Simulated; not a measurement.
# TlRe3: a trial structure relaxed

Aim: relax TlRe3 from this start, ReO3 type (Pm-3m, No. 221), and see where it ends.

Program: an electronic-structure code. Level of theory: DFT PBE, scalar-relativistic, plane waves, PAW. These are calculated values, not measurements.

## Step 1: The starting structure

The structure is cubic, space group Pm-3m (No. 221). The conventional cell has a = 4.501 Å, b = 4.501 Å, c = 4.501 Å, α = 90.00°, β = 90.00°, γ = 90.00°. Tl (site symmetry m-3m) is surrounded by 6 Re at 2.25 Å. Re (site symmetry 4/mmm) has 2 Tl at 2.25 Å as nearest neighbours.

Structure file:

```cif
data_structure
_symmetry_space_group_name_H-M 'Pm-3m'
_symmetry_Int_Tables_number 221
_cell_length_a 4.5005
_cell_length_b 4.5005
_cell_length_c 4.5005
_cell_angle_alpha 90.000
_cell_angle_beta 90.000
_cell_angle_gamma 90.000
_cell_volume 91.16
loop_
_atom_site_label
_atom_site_type_symbol
_atom_site_symmetry_multiplicity
_atom_site_Wyckoff_symbol
_atom_site_fract_x
_atom_site_fract_y
_atom_site_fract_z
_atom_site_occupancy
Tl1 Tl 1 a 0.00000 0.00000 0.00000 1
Re1 Re 3 d 0.50000 0.00000 0.00000 1
```

## Step 2: A first look at the start

input.yaml reads:

```yaml
crystal:
  lattice:
    - [4.5005128662, 0.0, 0.0]
    - [0.0, 4.5005128662, 0.0]
    - [0.0, 0.0, 4.5005128662]
  atoms:
    - { symbol: Tl, position: [0.0, 0.0, 0.0] }
    - { symbol: Re, position: [0.5, 0.0, 0.0] }
    - { symbol: Re, position: [0.0, 0.5, 0.0] }
    - { symbol: Re, position: [0.0, 0.0, 0.5] }
basis:
  ecutwfc: 420
kpoints:
  mp_grid: { grid: [4, 4, 4] }
hamiltonian:
  xc: pbe
scf:
  occupations: { method: gaussian, width: 0.1 }
  lower_state_search: "off"
output:
  forces: true
  stress: true
  eigenvalues: true
```

Started as:

```
$ dft run input.yaml --threads 1 --pin off --max-ram 2560MiB --backend cpu --events-out ev --progress --plain --runs-dir out
```

Standard output, shortened:

```text
Warning: RAYON_NUM_THREADS=1 ignored (pool sized by the plan → 1); use --threads N
[...]
Pseudopotentials: kind: paw
Pseudopotential: Tl, paw, valence charge 13, recommended cutoff 420 eV (normal), Tl.paw
Pseudopotential: Re, paw, valence charge 15, recommended cutoff 420 eV (normal), Re.paw
Functional definition: PBE
[...]
Crystal: 4 atoms, lattice volume = 91.156 Å³
Basis set: ecut = 420 eV, 1791 PW (Γ), exchange–correlation on 64×64×64 points (8 copies of the dense FFT grid, shifted against one another)
Bands: 35, of which v1, the nominal top of the filled ones, is band 29 counted from 1 (28 counted from 0)
Symmetry: 48 space group operations
Space group: Pm-3m (ITA 221), of the structure as read, at distance tolerance 4.5e-5 Å
k-points: 10 of 64
[...]
SCF iter   1: F=—  HF=-44024.782725 eV  |F-HF|=—  |Δ(HF+E_count)|=         —  Δρ=1.31e-2  dr2=7.52e-2  ethr=1.77e-3  ⟨swp⟩=6.8  Hψ=1412  notcnv=0
[...]
SCF iter   8: F=-44024.778947 eV  HF=-44024.778947 eV  |F-HF|=2.49e-8  |Δ(HF+E_count)|=   1.28e-7  Δρ=1.17e-5  dr2=3.59e-8  ethr=1.72e-10  ⟨swp⟩=5.3  Hψ=1541  notcnv=0
the search or the solves at the SCF's close seem to have found levels that the self-consistency loop had missed (the run counts 1). By its estimate they hold under 1e-12 electrons; where the run keeps them, the occupations were computed again with them
[...]
SCF converged after 8 iterations
Free energy (F): -44024.778947 eV
[...]
E sigma→0 (E₀):  -44024.749279 eV
Entropy (-TS):   -0.059335 eV (-14.834 meV/atom)
Fermi energy:    13.651991 eV
[...]
--- Forces (eV/Å), atoms counted from 1 ---
  atom   1  Tl     0.00000000    -0.00000000    -0.00000000
  atom   2  Re    -0.00000000    -0.00000000     0.00000000
  atom   3  Re     0.00000000    -0.00000000     0.00000000
  atom   4  Re     0.00000000     0.00000000     0.00000000
[...]
--- Stress (GPa, compression-positive) ---
       56.103038       0.000000       0.000000
        0.000000      56.103038      -0.000000
       -0.000000      -0.000000      56.103038
  P = ⅓ Tr σ = 56.1030 GPa (561.030 kbar)
--- Band table (eV; the first three rows and the last of 10) ---
[...]
```

Wall time 1.3 s (1 thread of Intel Xeon 6975P-C (Granite Rapids), shared host); peak memory 0.39 GiB.

From the probe: pressure 56.1 GPa, largest force 0.00 eV/Å, gap on this mesh none (metal). With stress or forces this large, a rough relaxation on a coarse mesh goes ahead of the careful one.

## Step 3: Rough relaxation on the coarse mesh

Changes to input.yaml since step 2:

```diff
@@ -23 +23,6 @@
   eigenvalues: true
+relax:
+  adjacent_minimum: "off"
+  f_tol: 0.04
+  max_steps: 70
+  cell: { stress_tol: 0.4 }
```

Started as:

```
$ dft run input.yaml --threads 1 --pin off --max-ram 2560MiB --backend cpu --events-out ev --progress --plain --runs-dir out
```

Standard output:

```text
Warning: RAYON_NUM_THREADS=1 ignored (pool sized by the plan → 1); use --threads N
Engine: dft, x86_64-unknown-linux-gnu
[... 4 set-up lines as earlier in the session ...]
  parameter kappa = 0.804
  parameter beta = 0.06672455060314922
  exchange = pbe_x(kappa = kappa, mu = beta*pi^2/3)
  correlation = pbe_c(beta = beta)
Crystal: 4 atoms, lattice volume = 91.156 Å³
Basis set: ecut = 420 eV, 1791 PW (Γ), exchange–correlation on 64×64×64 points (8 copies of the dense FFT grid, shifted against one another)
Bands: 35, of which v1, the nominal top of the filled ones, is band 29 counted from 1 (28 counted from 0)
[... 2 set-up lines as earlier in the session ...]
k-points: 10 of 64
Non-local potential: Tl, projectors of the file, l = 0: 2, l = 1: 2, l = 2: 2, l = 3: 1
Non-local potential: Re, projectors of the file, l = 0: 3, l = 1: 2, l = 2: 2, l = 3: 1
PAW form: soft (Blöchl's): semilocal exchange-correlation on the pseudo side does not see the compensation charge
PAW one-centre angular grid: Tl, 590 points (default); XC on 64 Gauss nodes
PAW one-centre angular grid: Re, 590 points (default); XC on 64 Gauss nodes
Initial density: superposition of atomic densities (neutral atoms: chi_scale 0, normalization atom), corrected by the library's trained network
Initial wavefunctions: pseudopotential atomic-orbital guess
Functional: x = pbe(κ = 0.804, μ = 0.2195149727645171), c = pbe(β = 0.06672455060314922)
SCF iter   1: F=—  HF=-44024.782725 eV  |F-HF|=—  |Δ(HF+E_count)|=         —  Δρ=1.31e-2  dr2=7.52e-2  ethr=1.77e-3  ⟨swp⟩=6.8  Hψ=1412  notcnv=0
preconditioner: auto → LDOS  [metal: Δε(μ)=0.036 eV  Ē_g=7.136 eV  σ=0.100 eV  W_gap=0.20  n_scr=26 (ndim 8)  ℏωp=22.7 eV  f_vac=0.056  D(μ)=10.56/eV (n_scr^D=146)  β→1.0]
SCF iter   2: F=—  HF=-44024.783224 eV  |F-HF|=—  |Δ(HF+E_count)|=   4.98e-4  Δρ=6.83e-3  dr2=2.52e-2  ethr=1.30e-4  ⟨swp⟩=2.7  Hψ=739  notcnv=0  defer=4
SCF iter   3: F=—  HF=-44024.779072 eV  |F-HF|=—  |Δ(HF+E_count)|=   4.15e-3  Δρ=2.05e-3  dr2=2.39e-3  ethr=4.35e-5  ⟨swp⟩=2.9  Hψ=670  notcnv=0  defer=4
SCF iter   4: F=—  HF=-44024.778873 eV  |F-HF|=—  |Δ(HF+E_count)|=   1.99e-4  Δρ=6.90e-4  dr2=4.12e-4  ethr=4.11e-6  ⟨swp⟩=2.3  Hψ=488  notcnv=0  defer=4
SCF iter   5: F=—  HF=-44024.778810 eV  |F-HF|=—  |Δ(HF+E_count)|=   6.26e-5  Δρ=1.79e-4  dr2=5.12e-5  ethr=7.10e-7  ⟨swp⟩=2.0  Hψ=478  notcnv=0  defer=4
SCF iter   6: F=—  HF=-44024.778949 eV  |F-HF|=—  |Δ(HF+E_count)|=   1.39e-4  Δρ=8.93e-5  dr2=8.86e-6  ethr=8.83e-8  ⟨swp⟩=2.0  Hψ=490  notcnv=0  defer=4
SCF iter   7: F=—  HF=-44024.778947 eV  |F-HF|=—  |Δ(HF+E_count)|=   1.60e-6  Δρ=3.56e-5  dr2=1.05e-6  ethr=1.53e-8  ⟨swp⟩=2.1  Hψ=496  notcnv=0  defer=4
SCF iter   8: F=-44024.778947 eV  HF=-44024.778947 eV  |F-HF|=2.49e-8  |Δ(HF+E_count)|=   1.28e-7  Δρ=1.17e-5  dr2=3.59e-8  ethr=1.72e-10  ⟨swp⟩=5.3  Hψ=1541  notcnv=0
the search or the solves at the SCF's close seem to have found levels that the self-consistency loop had missed (the run counts 1). By its estimate they hold under 1e-12 electrons; where the run keeps them, the occupations were computed again with them
SCF 1 converged in 8 iterations: F = -44024.778947 eV  dr2 = 3.59e-8
relax step   1: F+E_penalty+E_count = -44024.77894699 eV  Δ(F+E_penalty+E_count) = +0.000e0 eV  max|allowed force component| = 1.788e-29 eV/Å  Δτ_max = 0.0000 Å  P = +56.103 GPa  Ω = 91.156 Å³  (8 SCF iters, dr2 threshold 1.00e-7 eV, accepted)
Crystal: 4 atoms, lattice volume = 105.148 Å³
Basis set: ecut = 420 eV, 2103 PW (Γ), exchange–correlation on 64×64×64 points (8 copies of the dense FFT grid, shifted against one another)
Initial density: handed on by an earlier stage of this run
Initial wavefunctions: those handed on with the density
iter 1 solved again at ethr=7.70e-5 eV; its pass at ethr=3.10e-3 eV (dr2=4.47e-2 eV) is discarded
SCF iter   1: F=—  HF=-44028.037291 eV  |F-HF|=—  |Δ(HF+E_count)|=         —  Δρ=7.14e-3  dr2=4.50e-2  ethr=7.70e-5  ⟨swp⟩=1.9  Hψ=1749  notcnv=0
preconditioner: auto → LDOS  [metal: Δε(μ)=0.007 eV  Ē_g=6.441 eV  σ=0.100 eV  W_gap=0.04  n_scr=26 (ndim 8)  ℏωp=21.1 eV  f_vac=0.088  D(μ)=14.84/eV (n_scr^D=250)  β→1.0]
SCF iter   2: F=—  HF=-44028.028920 eV  |F-HF|=—  |Δ(HF+E_count)|=   8.37e-3  Δρ=3.55e-3  dr2=1.68e-2  ethr=7.70e-5  ⟨swp⟩=2.4  Hψ=497  notcnv=0
SCF iter   3: F=—  HF=-44028.027144 eV  |F-HF|=—  |Δ(HF+E_count)|=   1.78e-3  Δρ=2.59e-3  dr2=5.76e-3  ethr=2.90e-5  ⟨swp⟩=2.3  Hψ=511  notcnv=0
SCF iter   4: F=—  HF=-44028.025998 eV  |F-HF|=—  |Δ(HF+E_count)|=   1.15e-3  Δρ=1.39e-3  dr2=2.70e-3  ethr=9.93e-6  ⟨swp⟩=2.0  Hψ=515  notcnv=0
SCF iter   5: F=—  HF=-44028.025463 eV  |F-HF|=—  |Δ(HF+E_count)|=   5.35e-4  Δρ=4.74e-4  dr2=4.08e-4  ethr=4.65e-6  ⟨swp⟩=1.2  Hψ=352  notcnv=0
SCF iter   6: F=—  HF=-44028.025372 eV  |F-HF|=—  |Δ(HF+E_count)|=   9.11e-5  Δρ=1.19e-4  dr2=2.46e-5  ethr=7.03e-7  ⟨swp⟩=2.0  Hψ=503  notcnv=0
SCF iter   7: F=—  HF=-44028.025516 eV  |F-HF|=—  |Δ(HF+E_count)|=   1.43e-4  Δρ=2.99e-5  dr2=9.83e-7  ethr=4.25e-8  ⟨swp⟩=2.0  Hψ=493  notcnv=0
SCF iter   8: F=-44028.025516 eV  HF=-44028.025516 eV  |F-HF|=6.84e-8  |Δ(HF+E_count)|=   1.93e-7  Δρ=1.22e-5  dr2=1.64e-7  ethr=6.90e-10  ⟨swp⟩=5.9  Hψ=1386  notcnv=0
SCF 2 converged in 8 iterations: F = -44028.025516 eV  dr2 = 1.64e-7
relax step   2: F+E_penalty+E_count = -44028.02551571 eV  Δ(F+E_penalty+E_count) = -3.247e0 eV  max|allowed force component| = 6.245e-30 eV/Å  Δτ_max = 0.0000 Å  P = +22.263 GPa  Ω = 105.148 Å³  energy of the carried Pulay correction = -9.872e-3 eV  (8 SCF iters, dr2 threshold 4.00e-7 eV, accepted)
Crystal: 4 atoms, lattice volume = 116.918 Å³
Basis set: ecut = 420 eV, 2301 PW (Γ), exchange–correlation on 64×64×64 points (8 copies of the dense FFT grid, shifted against one another)
iter 1 solved again at ethr=3.81e-5 eV; its pass at ethr=3.10e-3 eV (dr2=2.21e-2 eV) is discarded
SCF iter   1: F=—  HF=-44029.041390 eV  |F-HF|=—  |Δ(HF+E_count)|=         —  Δρ=5.05e-3  dr2=2.33e-2  ethr=3.81e-5  ⟨swp⟩=2.0  Hψ=1717  notcnv=0
preconditioner: auto → LDOS  [metal: Δε(μ)=0.006 eV  Ē_g=5.964 eV  σ=0.100 eV  W_gap=0.03  n_scr=26 (ndim 8)  ℏωp=20.0 eV  f_vac=0.103  D(μ)=15.56/eV (n_scr^D=250)  β→1.0]
SCF iter   2: F=—  HF=-44029.037270 eV  |F-HF|=—  |Δ(HF+E_count)|=   4.12e-3  Δρ=3.94e-3  dr2=1.22e-2  ethr=3.81e-5  ⟨swp⟩=2.5  Hψ=591  notcnv=0
SCF iter   3: F=—  HF=-44029.035840 eV  |F-HF|=—  |Δ(HF+E_count)|=   1.43e-3  Δρ=1.62e-3  dr2=2.54e-3  ethr=2.11e-5  ⟨swp⟩=2.6  Hψ=592  notcnv=0
SCF iter   4: F=—  HF=-44029.035275 eV  |F-HF|=—  |Δ(HF+E_count)|=   5.65e-4  Δρ=4.76e-4  dr2=3.37e-4  ethr=4.38e-6  ⟨swp⟩=2.3  Hψ=505  notcnv=0
SCF iter   5: F=—  HF=-44029.035138 eV  |F-HF|=—  |Δ(HF+E_count)|=   1.37e-4  Δρ=2.07e-4  dr2=8.28e-5  ethr=5.81e-7  ⟨swp⟩=2.0  Hψ=410  notcnv=0
SCF iter   6: F=—  HF=-44029.035119 eV  |F-HF|=—  |Δ(HF+E_count)|=   1.96e-5  Δρ=7.43e-5  dr2=1.11e-5  ethr=1.43e-7  ⟨swp⟩=2.0  Hψ=496  notcnv=0
SCF iter   7: F=—  HF=-44029.035117 eV  |F-HF|=—  |Δ(HF+E_count)|=   2.20e-6  Δρ=2.09e-5  dr2=5.41e-7  ethr=1.92e-8  ⟨swp⟩=2.0  Hψ=497  notcnv=0
SCF iter   8: F=-44029.035117 eV  HF=-44029.035117 eV  |F-HF|=3.68e-9  |Δ(HF+E_count)|=   1.66e-8  Δρ=8.33e-6  dr2=4.98e-8  ethr=6.90e-10  ⟨swp⟩=4.4  Hψ=1173  notcnv=0
SCF 3 converged in 8 iterations: F = -44029.035117 eV  dr2 = 4.98e-8
relax step   3: F+E_penalty+E_count = -44029.03511663 eV  Δ(F+E_penalty+E_count) = -1.010e0 eV  max|allowed force component| = 1.110e-29 eV/Å  Δτ_max = 0.0000 Å  P = +6.778 GPa  Ω = 116.918 Å³  energy of the carried Pulay correction = -1.716e-2 eV  (8 SCF iters, dr2 threshold 4.00e-7 eV, accepted)
[... 11 lines left out ...]
relax step   4: F+E_penalty+E_count = -44029.18179006 eV  Δ(F+E_penalty+E_count) = -1.467e-1 eV  max|allowed force component| = 1.264e-29 eV/Å  Δτ_max = 0.0000 Å  P = +1.436 GPa  Ω = 122.935 Å³  energy of the carried Pulay correction = -2.058e-2 eV  (6 SCF iters, dr2 threshold 4.00e-7 eV, accepted)
[... 9 lines left out ...]
relax step   5: F+E_penalty+E_count = -44029.18912299 eV  Δ(F+E_penalty+E_count) = -7.333e-3 eV  max|allowed force component| = 2.087e-29 eV/Å  Δτ_max = 0.0000 Å  P = -0.029 GPa  Ω = 124.873 Å³  energy of the carried Pulay correction = -2.164e-2 eV  (5 SCF iters, dr2 threshold 4.00e-7 eV, accepted)
[... 12 lines left out ...]
relax step   6: F+E_penalty+E_count = -44029.24012298 eV  Δ(F+E_penalty+E_count) = -5.100e-2 eV  max|allowed force component| = 1.390e-29 eV/Å  Δτ_max = 0.0000 Å  P = +0.599 GPa  Ω = 124.873 Å³  stress off target by 5.99e-1 GPa  SCF on the basis re-selected at this cell (its energy is not comparable with the rows above)  (7 SCF iters)
[... 10 lines left out ...]
relax step   7: F+E_penalty+E_count = -44029.24146681 eV  Δ(F+E_penalty+E_count) = -1.344e-3 eV  max|allowed force component| = 1.081e-29 eV/Å  Δτ_max = 0.0000 Å  P = +0.065 GPa  Ω = 125.696 Å³  energy of the carried Pulay correction = -3.527e-4 eV  (4 SCF iters, dr2 threshold 4.00e-7 eV, accepted)
iter 1 solved again at ethr=1.97e-7 eV; its pass at ethr=3.10e-3 eV (dr2=1.14e-4 eV) is discarded
SCF iter   1: F=—  HF=-44029.241794 eV  |F-HF|=—  |Δ(HF+E_count)|=         —  Δρ=2.42e-5  dr2=2.93e-7  ethr=1.97e-7  ⟨swp⟩=4.6  Hψ=2468  notcnv=0
preconditioner: auto → LDOS  [metal: Δε(μ)=0.017 eV  Ē_g=5.615 eV  σ=0.100 eV  W_gap=0.10  n_scr=26 (ndim 8)  ℏωp=19.3 eV  f_vac=0.113  D(μ)=15.92/eV (n_scr^D=250)  β→1.0]
SCF iter   2: F=—  HF=-44029.241861 eV  |F-HF|=—  |Δ(HF+E_count)|=   6.65e-5  Δρ=6.64e-6  dr2=7.68e-8  ethr=5.05e-10  ⟨swp⟩=2.0  Hψ=558  notcnv=0
SCF iter   3: F=—  HF=-44029.241861 eV  |F-HF|=—  |Δ(HF+E_count)|=  5.17e-10  Δρ=3.22e-6  dr2=1.55e-8  ethr=1.32e-10  ⟨swp⟩=2.0  Hψ=454  notcnv=0
SCF iter   4: F=—  HF=-44029.241861 eV  |F-HF|=—  |Δ(HF+E_count)|=   1.35e-9  Δρ=1.81e-6  dr2=4.52e-9  ethr=2.67e-11  ⟨swp⟩=2.2  Hψ=531  notcnv=0
SCF iter   5: F=-44029.241861 eV  HF=-44029.241861 eV  |F-HF|=9.46e-11  |Δ(HF+E_count)|=   1.34e-9  Δρ=9.32e-7  dr2=7.12e-10  ethr=4.41e-12  ⟨swp⟩=4.4  Hψ=1186  notcnv=0
SCF 8 converged in 5 iterations: F = -44029.241861 eV  dr2 = 7.12e-10
relax step   8: F+E_penalty+E_count = -44029.24186089 eV  Δ(F+E_penalty+E_count) = -3.941e-4 eV  max|allowed force component| = 2.999e-29 eV/Å  Δτ_max = 0.0000 Å  P = +0.062 GPa  Ω = 125.696 Å³  stress off target by 6.24e-2 GPa  SCF on the basis re-selected at this cell (its energy is not comparable with the rows above)  (5 SCF iters)
basis re-selected at this cell: Δ(F+E_penalty+E_count) = -3.941e-4 eV, ΔP = -0.003 GPa vs the last step (what re-selecting the basis moved, of the pressure what is left beyond the Pulay correction that the steps carried, after the strain that the cell walked since its last selection, with what the two solves' SCF thresholds leave and, on support functions, any second-order correction that the steps lacked; it is no measure of the basis error at this ecutwfc). This SCF's stress stands 6.24e-2 GPa from its target on what of the cell is left free (relax.cell.stress_tol is 4.00e-1 GPa) and its largest allowed force component is 3.00e-29 eV/Å (relax.f_tol is 4.00e-2 eV/Å): within both
SCF converged after 5 iterations
Free energy (F): -44029.241861 eV
Harris-Foulkes:  -44029.241861 eV  (|F-HF|=9.46e-11)
Internal energy: -44029.162259 eV  (E = F + TS)
E sigma→0 (E₀):  -44029.202060 eV
Entropy (-TS):   -0.079602 eV (-19.901 meV/atom)
Fermi energy:    8.543507 eV
--- Per-component energies (eV) ---
  E_band       = -902.309047
  E_kinetic    = 1936.717546
  E_local      = -6704.611864  (includes V_loc(G=0)·N_el)
  E_nonlocal   = 481.046603
  E_hartree    = 2561.570312
  E_xc         = -1422.836014
  E_vxc        = -1029.135396  (∫ρ·V_xc dr)
  E_paw        = -36147.553144  (= ΣΔE_a)
  E_vpaw       = -709.466976  (= ΣTr[D̂ρ^β])
  E_aug_tail   = -0.000193  (compensation charges beyond the density's cutoff)
  E_ewald      = -4733.495504
  E_smearing   = -0.079602  (= −TS)
  E_closure    = 0.000000  (closes the sum)
  Σ components = -44029.241861   (vs F -44029.241861, Δ=0.00e0)
--- Forces (eV/Å), atoms counted from 1 ---
  atom   1  Tl    -0.00000000     0.00000000    -0.00000000
  atom   2  Re     0.00000000    -0.00000000     0.00000000
  atom   3  Re     0.00000000    -0.00000000     0.00000000
  atom   4  Re     0.00000000    -0.00000000     0.00000000
  max |Σ_I F_I| component: 3.99e-29 eV/Å
--- Stress (GPa, compression-positive) ---
        0.062403       0.000000       0.000000
        0.000000       0.062403      -0.000000
        0.000000      -0.000000       0.062403
  P = ⅓ Tr σ = 0.0624 GPa (0.624 kbar)
--- Band table (eV; the first three rows and the last of 10) ---
  k-point 0: bands = ["-71.2563", "-71.2535", "-71.2535", "-33.1981", "-33.1981", "-33.1981", "-33.1171", "-33.1171", "-33.1171", "-33.1142", "-33.1142", "-33.1142", "-4.1606", "-4.1606", "-3.4606", "-3.4606", "-3.4606", "-1.1284", "5.7355", "6.9953", "6.9953", "7.2315", "7.2315", "7.2315", "8.6767", "8.6767", "8.6767", "8.7267", "8.7267", "8.7267", "9.5487", "9.5487", "9.5487", "9.6485", "9.6927"]
  k-point 1: bands = ["-71.2558", "-71.2537", "-71.2535", "-33.2038", "-33.1959", "-33.1959", "-33.1192", "-33.1185", "-33.1185", "-33.1172", "-33.1152", "-33.1152", "-4.1592", "-3.9610", "-3.4591", "-3.4144", "-3.4144", "-0.7505", "5.8658", "6.4229", "6.9652", "6.9652", "7.2979", "7.3153", "7.3591", "7.9625", "7.9625", "8.5574", "8.7605", "8.7605", "9.0595", "9.2934", "9.5492", "9.6941", "10.6109"]
  k-point 2: bands = ["-71.2554", "-71.2539", "-71.2535", "-33.2101", "-33.1935", "-33.1935", "-33.1235", "-33.1206", "-33.1206", "-33.1172", "-33.1155", "-33.1155", "-4.1577", "-3.7747", "-3.4576", "-3.3672", "-3.3672", "-0.1585", "4.6339", "6.5503", "6.6432", "6.6432", "7.2188", "7.3778", "7.7516", "7.7516", "7.8869", "8.2635", "8.4259", "8.6658", "8.7298", "8.7298", "9.5497", "9.7000", "11.3569"]
  k-point 9: bands = ["-71.2539", "-71.2539", "-71.2539", "-33.2559", "-33.1871", "-33.1871", "-33.1421", "-33.1421", "-33.1421", "-33.0994", "-33.0994", "-33.0994", "-3.4447", "-3.4447", "-3.2733", "-3.2733", "-3.2733", "1.9212", "4.0313", "4.0313", "4.0313", "7.0532", "7.5236", "7.5236", "7.5236", "7.7013", "7.7013", "7.7013", "8.9780", "8.9780", "9.4576", "9.4576", "9.4576", "10.3533", "10.3533"]
--- Relaxed structure (6 steps of the walk, 6 accepted, 2 SCFs on fresh bases) ---
  F+E_penalty+E_count = -44029.24186089 eV   max|allowed force component| = 2.999e-29 eV/Å   (the final SCF, on the basis selected at the relaxed cell)
  cell:  # Å, volume = 125.6964 Å³
    - [5.009268213698584, 8.149091077188492e-33, -8.249399928458661e-33]
    - [8.149091077188492e-33, 5.009268213698584, -3.851859888774472e-33]
    - [-8.249399928458661e-33, -3.851859888774472e-33, 5.009268213698583]
  atoms:
    - { symbol: Tl, position: [5.223823975403323e-38, 2.220125188196357e-38, 8.706373275311143e-39] }
    - { symbol: Re, position: [0.5, 1.6977427917606992e-38, 1.74127465973807e-39] }
    - { symbol: Re, position: [1.0447647975363057e-38, 0.5, -1.2188922613975594e-38] }
    - { symbol: Re, position: [3.8308042506539975e-38, -3.874336117818848e-38, 0.5] }
```

It took 11 s on 1 thread of Intel Xeon 6975P-C (Granite Rapids), shared host; peak memory 0.45 GiB.

Relaxation path:

| step | E - E(step 1) (eV/cell) | largest force component (eV/Å) | pressure (GPa) | volume (Å³) |
| --- | --- | --- | --- | --- |
| 1 | 0.0000 | 0.0000 | 56.10 | 91.16 |
| 2 | -3.2466 | 0.0000 | 22.26 | 105.15 |
| 3 | -4.2562 | 0.0000 | 6.78 | 116.92 |
| 4 | -4.4028 | 0.0000 | 1.44 | 122.93 |
| 5 | -4.4102 | 0.0000 | -0.03 | 124.87 |
| 6 | -4.4612 | 0.0000 | 0.60 | 124.87 |
| 7 | -4.4625 | 0.0000 | 0.06 | 125.70 |
| 8 | -4.4629 | 0.0000 | 0.06 | 125.70 |

Step 1 is the start. Steps 6, 8 each repeat the geometry before them on a plane-wave basis chosen anew, so the energy can jump there without any move.

|  | before | after | change |
| --- | --- | --- | --- |
| a (Å) | 4.501 | 5.009 | +11.3 % |
| b (Å) | 4.501 | 5.009 | +11.3 % |
| c (Å) | 4.501 | 5.009 | +11.3 % |
| volume (Å³/atom) | 22.79 | 31.42 | +37.9 % |
| shortest distance (Å) | 2.250 | 2.505 | +11.3 % |
| space group (0.01 Å) | Pm-3m | Pm-3m | same |

The run keeps the 48 symmetry operations of the start, so it could not have lowered the symmetry.

(Continued in part 2 of 2.)
